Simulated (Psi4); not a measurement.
# BCl2F (dichlorofluoroborane) at wB97X-D/def2-QZVPP (density fitting, sweep point 6)

Aim: the vertical singlet–triplet gap of BCl2F (dichlorofluoroborane) at wB97X-D/def2-QZVPP (density fitting, sweep point 6), from 2 runs. 

Program for the calculation: Psi4 1.11.

## Step 1: The molecule

BCl2F has 4 atoms, charge 0, and is taken as a singlet. As SMILES, `FB(Cl)Cl`. The shape is that of a PBE0-D4/def2-TZVP optimisation.

Bond lengths: F1–B2 1.310 Å, B2–Cl3 1.739 Å, B2–Cl4 1.739 Å. Angles: F1–B2–Cl3 119.3°, F1–B2–Cl4 119.3°, Cl3–B2–Cl4 121.5°.

## Step 2: The energy at wB97X-D/def2-QZVPP (density fitting, sweep point 6)

The input, bcl2f.inp:

```
memory 1600 mb

molecule molecule1 {
  0 1
  F      0.21612798    -2.20213565    -1.47623515
  B      0.01494773    -0.15233082    -0.10212080
  Cl    -2.92820622     0.70634183     1.07982730
  Cl     2.69713051     1.64810574     0.49852865
  units au
  symmetry c1
}

set basis def2-QZVPP
set puream true
set scf_type df
set dft_radial_points 99
set dft_spherical_points 590

E = energy("wb97x-d")
```

Run with:

```sh
$ psi4 -n 1 bcl2f.inp bcl2f.out
```

bcl2f.out, shortened:

```text
[...]
  Running in c1 symmetry.
[...]
  Nuclear repulsion =  181.669072837694472
[...]
  Multiplicity = 1
[...]
  Nalpha       = 24
  Nbeta        = 24
[...]
    Number of basis functions: 254
[...]
   @DF-RKS iter   1: -1045.24949197475235   -3.20560e-01   2.01573e-03 ADIIS/DIIS
[...]
   @DF-RKS iter   7: -1045.31140806369558   -4.52203e-07   8.91942e-07 DIIS
[...]
    Orbital Energies [Eh]
    ---------------------
    Doubly Occupied:
       1A   -101.724139     2A   -101.724139     3A    -24.851793
       4A     -9.608856     5A     -9.608851     6A     -7.353409
       7A     -7.353409     8A     -7.348786     9A     -7.348785
      10A     -7.347239    11A     -7.347239    12A     -7.014585
      13A     -1.359127    14A     -0.980883    15A     -0.950038
      16A     -0.683038    17A     -0.606250    18A     -0.592934
      19A     -0.587143    20A     -0.491855    21A     -0.467536
      22A     -0.453118    23A     -0.433558    24A     -0.416813
[...]
  @DF-RKS Final Energy: -1045.31140806369558
   => Energetics <=
    Nuclear Repulsion Energy =            181.6690728376944719
    One-Electron Energy =               -1805.1584801036378849
    Two-Electron Energy =                 629.8062936539797647
    DFT Exchange-Correlation Energy =     -51.6279201380427324
    Empirical Dispersion Energy =          -0.0003743136891261
    VV10 Nonlocal Energy =                  0.0000000000000000
    Total Energy =                      -1045.3114080636955805
[...]
 Multipole Moments:
 ------------------------------------------------------------------------------------
     Multipole            Electronic (a.u.)      Nuclear  (a.u.)        Total (a.u.)
 ------------------------------------------------------------------------------------
 L = 1.  Multiply by 2.5417464519 to convert [e a0] to [Debye]
 Dipole X            :          0.0708951           -0.0786930           -0.0077979
 Dipole Y            :         -0.7223739            0.8018151            0.0794412
 Dipole Z            :         -0.4842623            0.5375133            0.0532511
 Magnitude           :                                                    0.0959552
[...]
```

It took 32 s on 1 thread of Intel Xeon at 2.70GHz, shared host; peak memory 1.2 GiB.

## Step 3: The triplet, same level

The input, job.dat:

```
memory 1600 mb

molecule molecule1 {
  0 3
  F      0.21612798    -2.20213565    -1.47623515
  B      0.01494773    -0.15233082    -0.10212080
  Cl    -2.92820622     0.70634183     1.07982730
  Cl     2.69713051     1.64810574     0.49852865
  units bohr
  symmetry c1
}

set {
  reference            uks
  puream               true
  scf_type             df
  dft_radial_points    99
  dft_spherical_points 590
  maxiter              100
}

e = energy("wb97x-d/def2-QZVPP")
```

Run with:

```sh
$ psi4 -n 1 job.dat job.out
```

job.out, shortened:

```text
[...]
  Running in c1 symmetry.
[...]
  Nuclear repulsion =  181.669072837694472
[...]
  Multiplicity = 3
[...]
  Nalpha       = 25
  Nbeta        = 23
[...]
    Number of basis functions: 254
[...]
   @DF-UKS iter   1: -1044.97557274233395   -4.66403e-02   2.09408e-03 DIIS/ADIIS
[...]
   @DF-UKS iter   9: -1045.06316766407417   -6.45961e-07   5.89195e-07 DIIS
[...]
   @S^2 Observed:                2.009727695E+00
[...]
    Orbital Energies [Eh]
    ---------------------
    Alpha Occupied:
       1A   -101.774882     2A   -101.774882     3A    -24.798548
       4A     -9.655626     5A     -9.655623     6A     -7.404755
       7A     -7.404754     8A     -7.396640     9A     -7.396639
      10A     -7.392520    11A     -7.392519    12A     -6.910507
      13A     -1.309436    14A     -1.011976    15A     -0.985532
      16A     -0.653358    17A     -0.593614    18A     -0.587982
      19A     -0.560729    20A     -0.497935    21A     -0.489778
      22A     -0.486069    23A     -0.469997    24A     -0.465886
      25A     -0.176494
    Alpha Virtual:
[...]
  @DF-UKS Final Energy: -1045.06316766407417
   => Energetics <=
    Nuclear Repulsion Energy =            181.6690728376944719
    One-Electron Energy =               -1804.4890229207494485
    Two-Electron Energy =                 629.3625300389810491
    DFT Exchange-Correlation Energy =     -51.6053733063111011
    Empirical Dispersion Energy =          -0.0003743136891261
    VV10 Nonlocal Energy =                  0.0000000000000000
    Total Energy =                      -1045.0631676640741716
[...]
 Multipole Moments:
 ------------------------------------------------------------------------------------
     Multipole            Electronic (a.u.)      Nuclear  (a.u.)        Total (a.u.)
 ------------------------------------------------------------------------------------
 L = 1.  Multiply by 2.5417464519 to convert [e a0] to [Debye]
 Dipole X            :          0.0282760           -0.0786930           -0.0504170
 Dipole Y            :         -0.2880643            0.8018151            0.5137509
 Dipole Z            :         -0.1931041            0.5375133            0.3444092
 Magnitude           :                                                    0.6205639
[...]
```

Wall time 58 s (1 thread of Intel Xeon at 2.70GHz, shared host); peak memory 1.2 GiB.

## Step 4: Results

At wB97X-D/def2-QZVPP (density fitting, sweep point 6):

| quantity | value |
| --- | --- |
| singlet: total energy | -1045.31141 Eh |
| singlet: dipole moment | 0.24 D |
| singlet: HOMO energy | -11.34 eV |
| singlet: LUMO energy | 0.82 eV |
| singlet: HOMO–LUMO gap | 12.16 eV |
| singlet: dispersion energy | -0.98 kJ/mol |
| triplet: total energy | -1045.06317 Eh |
| triplet: dipole moment | 1.58 D |
| triplet: HOMO energy (highest over α and β) | -4.80 eV |
| triplet: dispersion energy | -0.98 kJ/mol |
| triplet: ⟨S²⟩ | 2.010 |
| vertical energy of the triplet above the singlet | 6.755 eV |

At this shape the triplet lies 6.75 eV (652 kJ/mol) above the singlet.
